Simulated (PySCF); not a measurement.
# CH2ClI: the cost of one run

Computed with PySCF 2.14.0 and routines of our own; the level stands in each step. Atoms count from 0.

### 1 The system as given

5 atoms, charge 0, multiplicity 1; geometry from: GFN2-xTB.

### 2 Optimising the geometry at PBE0-D3(BJ)/def2-SVP

What the job is given:

```
{"job": {"xc": "PBE0", "basis": "def2-SVP", "d3": "d3bj", "grid": 1, "maxiter": 30, "shake": 0.01, "kind": "geom"}, "charge": 0, "multiplicity": 1}
Cl    -1.243060     1.160020    -0.022070
C     -0.125400    -0.163520     0.000010
I      1.918290     0.470930    -0.040240
H     -0.233160    -0.721940     0.913390
H     -0.283090    -0.779460    -0.888980
```

On the command line:

```sh
OMP_NUM_THREADS=1 python heavy_run.py task.json out
```

The driver reads the jobs from task.json and runs them one after another.

Q: Estimate the wall time and peak memory of this first job on 1 thread of Arm Neoverse V2, shared host.

About 7.2 s, with a peak of 0.3 GiB.
